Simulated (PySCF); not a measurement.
# From one method to the next for FrCl

What do other methods print for FrCl?

The runs use PySCF 2.14.0; method and basis as typed in the scripts.

2 further runs of the same task are left out: 2 for a known fault of the program.

### Step 1. The starting structure

FrCl: 2 atoms, charge 0, spin multiplicity 1.

Bond lengths: Fr1–Cl2 2.805 Å.

### Step 2. Base script

input.py

```python
from pyscf import gto, scf, mp

mol = gto.M(
    atom='Fr 0 0 0; Cl 0 0 2.805',
    basis='jorge-dzp',
    charge=0,
    spin=0,
    verbose=4,
)
mf = scf.UHF(mol)
mf.kernel()
mp.MP2(mf).kernel()
mf.dip_moment()
print('orbital energies (hartree):', [e[max(0, n-3):n+3].round(4) for e, n in zip(mf.mo_energy, mol.nelec)])
```

Started as:

```console
> OMP_NUM_THREADS=1 python input.py
```

What it wrote:

```text
PySCF version 2.14.0

[INPUT] verbose = 4
[INPUT] num. atoms = 2
[INPUT] num. electrons = 104
[INPUT] charge = 0
[INPUT] spin (= nelec alpha-beta = 2S) = 0
[INPUT] symmetry False subgroup None
[INPUT] Mole.unit = angstrom
[INPUT] Symbol           X                Y                Z      unit          X                Y                Z       unit  Magmom
[INPUT]  1 Fr     0.000000000000   0.000000000000   0.000000000000 AA    0.000000000000   0.000000000000   0.000000000000 Bohr   0.0
[INPUT]  2 Cl     0.000000000000   0.000000000000   2.805000000000 AA    0.000000000000   0.000000000000   5.300681779405 Bohr   0.0

nuclear repulsion = 279.020711212364
number of shells = 33
number of NR pGTOs = 191
number of NR cGTOs = 81
basis = jorge-dzp
ecp = {}

******** <class 'pyscf.scf.uhf.UHF'> ********
method = UHF
initial guess = minao
damping factor = 0
level_shift factor = 0
DIIS = <class 'pyscf.scf.diis.CDIIS'>
diis_start_cycle = 1
diis_space = 8
diis_damp = 0
SCF conv_tol = 1e-09
SCF conv_tol_grad = None
SCF max_cycles = 50
direct_scf = True
direct_scf_tol = 1e-13
number electrons alpha = 52  beta = 52
Set gradient conv threshold to 3.16228e-05
init E= -21468.9529942749
[... the frontier-level lines of each cycle are left out ...]
cycle= 1 E= -22924.6069193845  delta_E= -1.46e+03  |g|= 1.86  |ddm|= 5.78
cycle= 2 E= -22924.6814363132  delta_E= -0.0745  |g|= 0.12  |ddm|= 1.48
cycle= 3 E= -22924.6861541351  delta_E= -0.00472  |g|= 0.0392  |ddm|= 0.188
cycle= 4 E= -22924.6866902022  delta_E= -0.000536  |g|= 0.0026  |ddm|= 0.0429
cycle= 5 E= -22924.6866960782  delta_E= -5.88e-06  |g|= 0.000607  |ddm|= 0.0103
cycle= 6 E= -22924.6866966608  delta_E= -5.83e-07  |g|= 0.000123  |ddm|= 0.00258
cycle= 7 E= -22924.6866966927  delta_E= -3.19e-08  |g|= 3.76e-05  |ddm|= 0.000474
cycle= 8 E= -22924.6866966958  delta_E= -3.13e-09  |g|= 1.02e-05  |ddm|= 0.000164
cycle= 9 E= -22924.686696696  delta_E= -1.6e-10  |g|= 3.21e-06  |ddm|= 4.07e-05
Extra cycle  E= -22924.686696696  delta_E= 2.91e-11  |g|= 1.8e-06  |ddm|= 5.92e-06
converged SCF energy = -22924.686696696  <S^2> = 3.32534e-11  2S+1 = 1

******** <class 'pyscf.mp.ump2.UMP2'> ********
nocc = (np.int64(52), np.int64(52)), nmo = (81, 81)
E(UMP2) = -22924.958371299  E_corr = -0.27167460306583
E(SCS-UMP2) = -22924.9515535814  E_corr = -0.264856885412574
E_corr(same-spin) = -0.070560736461256
E_corr(oppo-spin) = -0.201113866604574
Dipole moment(X, Y, Z, Debye):  0.00000, -0.00000, -9.97731
orbital energies (hartree): [array([-0.3347, -0.3347, -0.3216,  0.0254,  0.1886,  0.1886]), array([-0.3347, -0.3347, -0.3216,  0.0254,  0.1886,  0.1886])]
```

It took 3.3 s on 1 thread of Arm Neoverse V2, shared host; peak memory 0.26 GiB.

It gives: E(SCF) = -22924.686697 Eh, 9 cycles, E(MP2) − E(SCF) = -0.27167 Eh, μ = 9.98 D (of the SCF density).

No relativity is included for the heavy element. The bond length is a typed value, not an optimised one.

### Step 3. Population analysis

Run 1 changes step after the SCF: mp2 → analyze.

input.py

```python
from pyscf import gto, scf

mol = gto.M(
    atom='Fr 0 0 0; Cl 0 0 2.805',
    basis='jorge-dzp',
    charge=0,
    spin=0,
    verbose=4,
)
mf = scf.UHF(mol)
mf.kernel()
mf.analyze()
print('orbital energies (hartree):', [e[max(0, n-3):n+3].round(4) for e, n in zip(mf.mo_energy, mol.nelec)])
```

Started as:

```console
> OMP_NUM_THREADS=1 python input.py
```

What it wrote:

```text
[... 36 set-up lines left out, the same as in an earlier log ...]
init E= -21468.9529942749
[... the frontier-level lines of each cycle are left out ...]
cycle= 1 E= -22924.6069193845  delta_E= -1.46e+03  |g|= 1.86  |ddm|= 5.78
cycle= 2 E= -22924.6814363132  delta_E= -0.0745  |g|= 0.12  |ddm|= 1.48
cycle= 3 E= -22924.6861541351  delta_E= -0.00472  |g|= 0.0392  |ddm|= 0.188
cycle= 4 E= -22924.6866902022  delta_E= -0.000536  |g|= 0.0026  |ddm|= 0.0429
cycle= 5 E= -22924.6866960782  delta_E= -5.88e-06  |g|= 0.000607  |ddm|= 0.0103
cycle= 6 E= -22924.6866966608  delta_E= -5.83e-07  |g|= 0.000123  |ddm|= 0.00258
cycle= 7 E= -22924.6866966927  delta_E= -3.19e-08  |g|= 3.76e-05  |ddm|= 0.000474
cycle= 8 E= -22924.6866966958  delta_E= -3.13e-09  |g|= 1.02e-05  |ddm|= 0.000164
cycle= 9 E= -22924.686696696  delta_E= -1.6e-10  |g|= 3.21e-06  |ddm|= 4.07e-05
Extra cycle  E= -22924.686696696  delta_E= 2.91e-11  |g|= 1.8e-06  |ddm|= 5.92e-06
converged SCF energy = -22924.686696696  <S^2> = 3.32534e-11  2S+1 = 1
**** SCF Summaries ****
Total Energy =                      -22924.686696695953287
Nuclear Repulsion Energy =             279.020711212363608
One-electron Energy =               -32078.516384810849559
Two-electron Energy =                 8874.808976902533686
Two-electron Coulomb Energy =         9296.887949607835253
DFT Exchange-Correlation Energy =     -422.078972705301567
**** MO energy ****
                             alpha | beta                alpha | beta
MO #1   energy= -3309.4524088597   | -3309.45240885936  occ= 1 | 1
MO #2   energy= -573.081760312708  | -573.081760311754  occ= 1 | 1
MO #3   energy= -552.686793426678  | -552.686793426924  occ= 1 | 1
MO #4   energy= -552.686787486991  | -552.686787486338  occ= 1 | 1
MO #5   energy= -552.686787486976  | -552.686787486323  occ= 1 | 1
MO #6   energy= -143.512385978681  | -143.51238597765   occ= 1 | 1
MO #7   energy= -133.419528619727  | -133.419528621096  occ= 1 | 1
MO #8   energy= -133.419426934843  | -133.41942693385   occ= 1 | 1
MO #9   energy= -133.419426934838  | -133.419426933838  occ= 1 | 1
MO #10  energy= -115.454240377849  | -115.454240377166  occ= 1 | 1
MO #11  energy= -115.454240377845  | -115.454240377161  occ= 1 | 1
MO #12  energy= -115.454127862272  | -115.45412786194   occ= 1 | 1
MO #13  energy= -115.454127862269  | -115.454127861932  occ= 1 | 1
MO #14  energy= -115.454100677073  | -115.454100677049  occ= 1 | 1
MO #15  energy= -104.662292021852  | -104.662292409323  occ= 1 | 1
MO #16  energy= -35.6945591513998  | -35.6945591494641  occ= 1 | 1
MO #17  energy= -31.1729447094632  | -31.1729447072932  occ= 1 | 1
MO #18  energy= -31.1729447094552  | -31.1729447072927  occ= 1 | 1
MO #19  energy= -31.172526242819   | -31.1725262453496  occ= 1 | 1
MO #20  energy= -22.4522370933598  | -22.4522370918397  occ= 1 | 1
MO #21  energy= -22.4522370933463  | -22.4522370918255  occ= 1 | 1
MO #22  energy= -22.4520208891372  | -22.4520208889885  occ= 1 | 1
MO #23  energy= -22.451918819136   | -22.451918818306   occ= 1 | 1
MO #24  energy= -22.451918819128   | -22.4519188182988  occ= 1 | 1
MO #25  energy= -11.3123264458508  | -11.3123264446341  occ= 1 | 1
MO #26  energy= -11.3123264458437  | -11.3123264446191  occ= 1 | 1
MO #27  energy= -11.3120129814139  | -11.3120129807428  occ= 1 | 1
MO #28  energy= -11.3120129814042  | -11.3120129807309  occ= 1 | 1
MO #29  energy= -11.3118202377911  | -11.3118202375975  occ= 1 | 1
MO #30  energy= -11.3118202377722  | -11.31182023758    occ= 1 | 1
MO #31  energy= -11.3117558434166  | -11.3117558433995  occ= 1 | 1
MO #32  energy= -10.396961071099   | -10.3969615156366  occ= 1 | 1
MO #33  energy= -7.86402156892706  | -7.86402203385075  occ= 1 | 1
MO #34  energy= -7.86334372072797  | -7.86334434591691  occ= 1 | 1
MO #35  energy= -7.86334372071859  | -7.86334434590471  occ= 1 | 1
MO #36  energy= -7.60806121736161  | -7.60806121176644  occ= 1 | 1
MO #37  energy= -5.84409918257494  | -5.84409917626028  occ= 1 | 1
MO #38  energy= -5.84409918257287  | -5.84409917625923  occ= 1 | 1
MO #39  energy= -5.84218161857783  | -5.84218162146501  occ= 1 | 1
MO #40  energy= -2.70562899384035  | -2.70562898931383  occ= 1 | 1
MO #41  energy= -2.70562899383954  | -2.70562898931018  occ= 1 | 1
MO #42  energy= -2.70360293293068  | -2.70360292859226  occ= 1 | 1
MO #43  energy= -2.70360293292476  | -2.7036029285862   occ= 1 | 1
MO #44  energy= -2.70303102169831  | -2.70303101955511  occ= 1 | 1
MO #45  energy= -1.10802701711472  | -1.10802699756846  occ= 1 | 1
MO #46  energy= -0.928076186549212 | -0.928078038729733 occ= 1 | 1
MO #47  energy= -0.607431973887899 | -0.6074319148598   occ= 1 | 1
MO #48  energy= -0.607431973881903 | -0.607431914856748 occ= 1 | 1
MO #49  energy= -0.603784380055402 | -0.603784436525167 occ= 1 | 1
MO #50  energy= -0.334707460889504 | -0.33470900056987  occ= 1 | 1
MO #51  energy= -0.334707460879029 | -0.334709000559647 occ= 1 | 1
MO #52  energy= -0.321624157094849 | -0.321625005641712 occ= 1 | 1
MO #53  energy= 0.0253642880334404 | 0.0253643292183412 occ= 0 | 0
MO #54  energy= 0.188627406867459  | 0.188627446087024  occ= 0 | 0
MO #55  energy= 0.188627406868921  | 0.18862744609294   occ= 0 | 0
MO #56  energy= 0.211352719020429  | 0.211352833782789  occ= 0 | 0
MO #57  energy= 0.211352719033459  | 0.211352833790717  occ= 0 | 0
MO #58  energy= 0.236459508029712  | 0.236459565565198  occ= 0 | 0
MO #59  energy= 0.523785427646909  | 0.523785413810945  occ= 0 | 0
MO #60  energy= 0.523785427652728  | 0.523785413820768  occ= 0 | 0
MO #61  energy= 0.545305922138551  | 0.545305914800812  occ= 0 | 0
MO #62  energy= 0.670445449621807  | 0.670445441774332  occ= 0 | 0
MO #63  energy= 0.685155650935937  | 0.685155042949685  occ= 0 | 0
MO #64  energy= 0.685155650936184  | 0.685155042953439  occ= 0 | 0
MO #65  energy= 0.710254540548664  | 0.710254248225763  occ= 0 | 0
MO #66  energy= 1.05025955291783   | 1.05025925785094   occ= 0 | 0
MO #67  energy= 1.10547652281449   | 1.10547549357318   occ= 0 | 0
MO #68  energy= 1.10547652281647   | 1.10547549357548   occ= 0 | 0
MO #69  energy= 1.12455485664145   | 1.12455406391957   occ= 0 | 0
MO #70  energy= 1.12455485664739   | 1.1245540639275    occ= 0 | 0
MO #71  energy= 1.37148109930729   | 1.37148051572384   occ= 0 | 0
MO #72  energy= 2.83794854904358   | 2.8379485560583    occ= 0 | 0
MO #73  energy= 2.83794854905341   | 2.83794855606272   occ= 0 | 0
MO #74  energy= 2.88812777370632   | 2.88812774948698   occ= 0 | 0
MO #75  energy= 3.04781972500864   | 3.04781892902074   occ= 0 | 0
MO #76  energy= 3.04781972501637   | 3.0478189290271    occ= 0 | 0
MO #77  energy= 3.07702203256319   | 3.07702152296481   occ= 0 | 0
MO #78  energy= 9.87238565391053   | 9.87238505172185   occ= 0 | 0
MO #79  energy= 123.559088338252   | 123.559088037194   occ= 0 | 0
MO #80  energy= 892.714181481787   | 892.714181377485   occ= 0 | 0
MO #81  energy= 7025.74551416886   | 7025.74551416991   occ= 0 | 0

To work with the spin densities directly, `use mulliken_meta_spin()` only printing them here.

 ** Mulliken spin pop alpha/beta on meta-lowdin orthogonal AOs **
 ** Mulliken Spin Density (per AO)  **
spin_pop of  0 Fr 1s        0.00000
spin_pop of  0 Fr 2s        0.00000
spin_pop of  0 Fr 3s        0.00000
spin_pop of  0 Fr 4s        0.00000
spin_pop of  0 Fr 5s        0.00000
spin_pop of  0 Fr 6s        0.00000
spin_pop of  0 Fr 7s        0.00000
spin_pop of  0 Fr 8s        0.00000
spin_pop of  0 Fr 9s        0.00000
spin_pop of  0 Fr 2px      -0.00000
spin_pop of  0 Fr 2py      -0.00000
spin_pop of  0 Fr 2pz      -0.00000
spin_pop of  0 Fr 3px      -0.00000
spin_pop of  0 Fr 3py      -0.00000
spin_pop of  0 Fr 3pz      -0.00000
spin_pop of  0 Fr 4px      -0.00000
spin_pop of  0 Fr 4py      -0.00000
spin_pop of  0 Fr 4pz      -0.00000
spin_pop of  0 Fr 5px       0.00000
spin_pop of  0 Fr 5py       0.00000
spin_pop of  0 Fr 5pz      -0.00000
spin_pop of  0 Fr 6px      -0.00000
spin_pop of  0 Fr 6py      -0.00000
spin_pop of  0 Fr 6pz      -0.00000
spin_pop of  0 Fr 7px       0.00000
spin_pop of  0 Fr 7py       0.00000
spin_pop of  0 Fr 7pz       0.00000
spin_pop of  0 Fr 8px       0.00000
spin_pop of  0 Fr 8py       0.00000
spin_pop of  0 Fr 8pz       0.00000
spin_pop of  0 Fr 3dxy     -0.00000
spin_pop of  0 Fr 3dyz     -0.00000
spin_pop of  0 Fr 3dz^2    -0.00000
spin_pop of  0 Fr 3dxz     -0.00000
spin_pop of  0 Fr 3dx2-y2   -0.00000
spin_pop of  0 Fr 4dxy     -0.00000
spin_pop of  0 Fr 4dyz      0.00000
spin_pop of  0 Fr 4dz^2    -0.00000
spin_pop of  0 Fr 4dxz      0.00000
spin_pop of  0 Fr 4dx2-y2   -0.00000
spin_pop of  0 Fr 5dxy      0.00000
spin_pop of  0 Fr 5dyz      0.00000
spin_pop of  0 Fr 5dz^2     0.00000
spin_pop of  0 Fr 5dxz      0.00000
spin_pop of  0 Fr 5dx2-y2    0.00000
spin_pop of  0 Fr 6dxy     -0.00000
spin_pop of  0 Fr 6dyz      0.00000
spin_pop of  0 Fr 6dz^2     0.00000
spin_pop of  0 Fr 6dxz      0.00000
spin_pop of  0 Fr 6dx2-y2   -0.00000
spin_pop of  0 Fr 4f-3     -0.00000
spin_pop of  0 Fr 4f-2     -0.00000
spin_pop of  0 Fr 4f-1      0.00000
spin_pop of  0 Fr 4f+0      0.00000
spin_pop of  0 Fr 4f+1      0.00000
spin_pop of  0 Fr 4f+2     -0.00000
spin_pop of  0 Fr 4f+3      0.00000
spin_pop of  1 Cl 1s        0.00000
spin_pop of  1 Cl 2s       -0.00000
spin_pop of  1 Cl 3s       -0.00000
spin_pop of  1 Cl 4s        0.00000
spin_pop of  1 Cl 5s        0.00000
spin_pop of  1 Cl 6s        0.00000
spin_pop of  1 Cl 7s       -0.00000
spin_pop of  1 Cl 2px      -0.00000
spin_pop of  1 Cl 2py      -0.00000
spin_pop of  1 Cl 2pz      -0.00000
spin_pop of  1 Cl 3px      -0.00000
spin_pop of  1 Cl 3py      -0.00000
spin_pop of  1 Cl 3pz      -0.00000
spin_pop of  1 Cl 4px       0.00000
spin_pop of  1 Cl 4py       0.00000
spin_pop of  1 Cl 4pz       0.00000
spin_pop of  1 Cl 5px       0.00000
spin_pop of  1 Cl 5py       0.00000
spin_pop of  1 Cl 5pz       0.00000
spin_pop of  1 Cl 3dxy     -0.00000
spin_pop of  1 Cl 3dyz      0.00000
spin_pop of  1 Cl 3dz^2    -0.00000
spin_pop of  1 Cl 3dxz      0.00000
spin_pop of  1 Cl 3dx2-y2   -0.00000
 ** Mulliken Spin Density (per atom)  **
spin density of  0 Fr =      0.00000
spin density of  1 Cl =     -0.00000
 ** Mulliken pop alpha/beta on meta-lowdin orthogonal AOs **
 ** Mulliken pop       alpha | beta **
pop of  0 Fr 1s        0.96949 | 0.96949
pop of  0 Fr 2s        0.96925 | 0.96925
pop of  0 Fr 3s        0.98388 | 0.98388
pop of  0 Fr 4s        0.99164 | 0.99164
pop of  0 Fr 5s        0.99215 | 0.99215
pop of  0 Fr 6s        0.97951 | 0.97951
pop of  0 Fr 7s        0.02422 | 0.02422
pop of  0 Fr 8s        0.05950 | 0.05950
pop of  0 Fr 9s        0.04861 | 0.04861
pop of  0 Fr 2px       0.99995 | 0.99995
pop of  0 Fr 2py       0.99995 | 0.99995
pop of  0 Fr 2pz       0.99995 | 0.99995
pop of  0 Fr 3px       0.99974 | 0.99974
pop of  0 Fr 3py       0.99974 | 0.99974
pop of  0 Fr 3pz       0.99974 | 0.99974
pop of  0 Fr 4px       0.99899 | 0.99899
pop of  0 Fr 4py       0.99899 | 0.99899
pop of  0 Fr 4pz       0.99899 | 0.99899
pop of  0 Fr 5px       0.99715 | 0.99715
pop of  0 Fr 5py       0.99715 | 0.99715
pop of  0 Fr 5pz       0.99718 | 0.99718
pop of  0 Fr 6px       0.99615 | 0.99615
pop of  0 Fr 6py       0.99615 | 0.99615
pop of  0 Fr 6pz       0.99324 | 0.99324
pop of  0 Fr 7px       0.00049 | 0.00049
pop of  0 Fr 7py       0.00049 | 0.00049
pop of  0 Fr 7pz       0.00068 | 0.00068
pop of  0 Fr 8px       0.00704 | 0.00704
pop of  0 Fr 8py       0.00704 | 0.00704
pop of  0 Fr 8pz       0.00715 | 0.00715
pop of  0 Fr 3dxy      1.00000 | 1.00000
pop of  0 Fr 3dyz      1.00000 | 1.00000
pop of  0 Fr 3dz^2     1.00000 | 1.00000
pop of  0 Fr 3dxz      1.00000 | 1.00000
pop of  0 Fr 3dx2-y2    1.00000 | 1.00000
pop of  0 Fr 4dxy      1.00000 | 1.00000
pop of  0 Fr 4dyz      1.00000 | 1.00000
pop of  0 Fr 4dz^2     0.99999 | 0.99999
pop of  0 Fr 4dxz      1.00000 | 1.00000
pop of  0 Fr 4dx2-y2    1.00000 | 1.00000
pop of  0 Fr 5dxy      0.99998 | 0.99998
pop of  0 Fr 5dyz      0.99998 | 0.99998
pop of  0 Fr 5dz^2     0.99998 | 0.99998
pop of  0 Fr 5dxz      0.99998 | 0.99998
pop of  0 Fr 5dx2-y2    0.99998 | 0.99998
pop of  0 Fr 6dxy      0.00002 | 0.00002
pop of  0 Fr 6dyz      0.00616 | 0.00616
pop of  0 Fr 6dz^2     0.01615 | 0.01615
pop of  0 Fr 6dxz      0.00616 | 0.00616
pop of  0 Fr 6dx2-y2    0.00002 | 0.00002
pop of  0 Fr 4f-3      1.00000 | 1.00000
pop of  0 Fr 4f-2      1.00000 | 1.00000
pop of  0 Fr 4f-1      1.00000 | 1.00000
pop of  0 Fr 4f+0      1.00000 | 1.00000
pop of  0 Fr 4f+1      1.00000 | 1.00000
pop of  0 Fr 4f+2      1.00000 | 1.00000
pop of  0 Fr 4f+3      1.00000 | 1.00000
pop of  1 Cl 1s        0.99995 | 0.99995
pop of  1 Cl 2s        0.99996 | 0.99996
pop of  1 Cl 3s        0.98235 | 0.98235
pop of  1 Cl 4s        0.00106 | 0.00106
pop of  1 Cl 5s        0.00016 | 0.00016
pop of  1 Cl 6s        0.00007 | 0.00007
pop of  1 Cl 7s        0.00003 | 0.00003
pop of  1 Cl 2px       1.00000 | 1.00000
pop of  1 Cl 2py       1.00000 | 1.00000
pop of  1 Cl 2pz       1.00000 | 1.00000
pop of  1 Cl 3px       0.98999 | 0.98999
pop of  1 Cl 3py       0.98999 | 0.98999
pop of  1 Cl 3pz       0.98138 | 0.98138
pop of  1 Cl 4px       0.00376 | 0.00376
pop of  1 Cl 4py       0.00376 | 0.00376
pop of  1 Cl 4pz       0.00271 | 0.00271
pop of  1 Cl 5px       0.00010 | 0.00010
pop of  1 Cl 5py       0.00010 | 0.00010
pop of  1 Cl 5pz       0.00033 | 0.00033
pop of  1 Cl 3dxy      0.00000 | 0.00000
pop of  1 Cl 3dyz      0.00050 | 0.00050
pop of  1 Cl 3dz^2     0.00070 | 0.00070
pop of  1 Cl 3dxz      0.00050 | 0.00050
pop of  1 Cl 3dx2-y2    0.00000 | 0.00000
In total            52.00000 | 52.00000
 ** Mulliken atomic charges   ( Nelec_alpha | Nelec_beta ) **
charge of  0Fr =      0.91481  (    43.04260     43.04260 )
charge of  1Cl =     -0.91481  (     8.95740      8.95740 )
Dipole moment(X, Y, Z, Debye):  0.00000, -0.00000, -9.97731
orbital energies (hartree): [array([-0.3347, -0.3347, -0.3216,  0.0254,  0.1886,  0.1886]), array([-0.3347, -0.3347, -0.3216,  0.0254,  0.1886,  0.1886])]
```

Wall time 2.1 s (1 thread of Arm Neoverse V2, shared host).

This run: E(SCF) = -22924.686697 Eh (no change), 9 cycles, μ = 9.98 D.

### Step 4. Gradient

Run 2 changes step after the SCF: mp2 → gradient.

input.py: that of step 2 with these lines changed.

```diff
@@ -1,2 +1,2 @@
-from pyscf import gto, scf, mp
+from pyscf import gto, scf
 
@@ -11,3 +11,3 @@
 mf.kernel()
-mp.MP2(mf).kernel()
+mf.nuc_grad_method().kernel()
 mf.dip_moment()
```

Started as:

```console
> OMP_NUM_THREADS=1 python input.py
```

What it wrote:

```text
[... 36 set-up lines left out, the same as in an earlier log ...]
init E= -21468.9529942749
[... the frontier-level lines of each cycle are left out ...]
cycle= 1 E= -22924.6069193845  delta_E= -1.46e+03  |g|= 1.86  |ddm|= 5.78
cycle= 2 E= -22924.6814363132  delta_E= -0.0745  |g|= 0.12  |ddm|= 1.48
cycle= 3 E= -22924.6861541351  delta_E= -0.00472  |g|= 0.0392  |ddm|= 0.188
cycle= 4 E= -22924.6866902022  delta_E= -0.000536  |g|= 0.0026  |ddm|= 0.0429
cycle= 5 E= -22924.6866960782  delta_E= -5.88e-06  |g|= 0.000607  |ddm|= 0.0103
cycle= 6 E= -22924.6866966608  delta_E= -5.83e-07  |g|= 0.000123  |ddm|= 0.00258
cycle= 7 E= -22924.6866966927  delta_E= -3.19e-08  |g|= 3.76e-05  |ddm|= 0.000474
cycle= 8 E= -22924.6866966958  delta_E= -3.13e-09  |g|= 1.02e-05  |ddm|= 0.000164
cycle= 9 E= -22924.686696696  delta_E= -1.6e-10  |g|= 3.21e-06  |ddm|= 4.07e-05
Extra cycle  E= -22924.686696696  delta_E= 2.91e-11  |g|= 1.8e-06  |ddm|= 5.92e-06
converged SCF energy = -22924.686696696  <S^2> = 3.32534e-11  2S+1 = 1

******** <class 'pyscf.grad.uhf.Gradients'> for <class 'pyscf.scf.uhf.UHF'> ********
unit = Eh/Bohr
--------------- UHF gradients ---------------
         x                y                z
0 Fr     0.0000000000    -0.0000000000     0.0462111698
1 Cl    -0.0000000000     0.0000000000    -0.0462111698
----------------------------------------------
Dipole moment(X, Y, Z, Debye):  0.00000, -0.00000, -9.97731
orbital energies (hartree): [array([-0.3347, -0.3347, -0.3216,  0.0254,  0.1886,  0.1886]), array([-0.3347, -0.3347, -0.3216,  0.0254,  0.1886,  0.1886])]
```

Wall time 8.7 s (1 thread of Arm Neoverse V2, shared host).

This run: E(SCF) = -22924.686697 Eh (no change), 9 cycles, μ = 9.98 D, gradient on the second atom -0.0462 Eh/bohr.

### Step 5. Stability test

Run 3 changes step after the SCF: mp2 → stability.

input.py: that of step 2 with these lines changed.

```diff
@@ -1,2 +1,2 @@
-from pyscf import gto, scf, mp
+from pyscf import gto, scf
 
@@ -11,3 +11,3 @@
 mf.kernel()
-mp.MP2(mf).kernel()
+mf.stability(internal=True, external=True)
 mf.dip_moment()
```

Started as:

```console
> OMP_NUM_THREADS=1 python input.py
```

What it wrote:

```text
[... 36 set-up lines left out, the same as in an earlier log ...]
init E= -21468.9529942749
[... the frontier-level lines of each cycle are left out ...]
cycle= 1 E= -22924.6069193845  delta_E= -1.46e+03  |g|= 1.86  |ddm|= 5.78
cycle= 2 E= -22924.6814363132  delta_E= -0.0745  |g|= 0.12  |ddm|= 1.48
cycle= 3 E= -22924.6861541351  delta_E= -0.00472  |g|= 0.0392  |ddm|= 0.188
cycle= 4 E= -22924.6866902022  delta_E= -0.000536  |g|= 0.0026  |ddm|= 0.0429
cycle= 5 E= -22924.6866960782  delta_E= -5.88e-06  |g|= 0.000607  |ddm|= 0.0103
cycle= 6 E= -22924.6866966608  delta_E= -5.83e-07  |g|= 0.000123  |ddm|= 0.00258
cycle= 7 E= -22924.6866966927  delta_E= -3.19e-08  |g|= 3.76e-05  |ddm|= 0.000474
cycle= 8 E= -22924.6866966958  delta_E= -3.13e-09  |g|= 1.02e-05  |ddm|= 0.000164
cycle= 9 E= -22924.686696696  delta_E= -1.6e-10  |g|= 3.21e-06  |ddm|= 4.07e-05
Extra cycle  E= -22924.686696696  delta_E= 2.91e-11  |g|= 1.8e-06  |ddm|= 5.92e-06
converged SCF energy = -22924.686696696  <S^2> = 3.32534e-11  2S+1 = 1
uhf_internal: lowest eigs of H = [0.41074894 0.42234446 0.44348033]
<class 'pyscf.scf.uhf.UHF'> wavefunction is stable in the internal stability analysis
uhf_real2complex: lowest eigs of H = [0.20925986 0.20926677 0.22586557]
<class 'pyscf.scf.uhf.UHF'> wavefunction is stable in the real -> complex stability analysis
uhf_external: lowest eigs of H = [0.20537564 0.20926916 0.22173234]
<class 'pyscf.scf.uhf.UHF'> wavefunction is stable in the UHF/UKS -> GHF/GKS stability analysis
Dipole moment(X, Y, Z, Debye):  0.00000, -0.00000, -9.97731
orbital energies (hartree): [array([-0.3347, -0.3347, -0.3216,  0.0254,  0.1886,  0.1886]), array([-0.3347, -0.3347, -0.3216,  0.0254,  0.1886,  0.1886])]
```

Wall time 7 s (1 thread of Arm Neoverse V2, shared host).

Result: E(SCF) = -22924.686697 Eh (no change), 9 cycles, μ = 9.98 D, internal stable; real -> complex stable; UHF/UKS -> GHF/GKS stable.

(Part 1 of 2 ends here.)
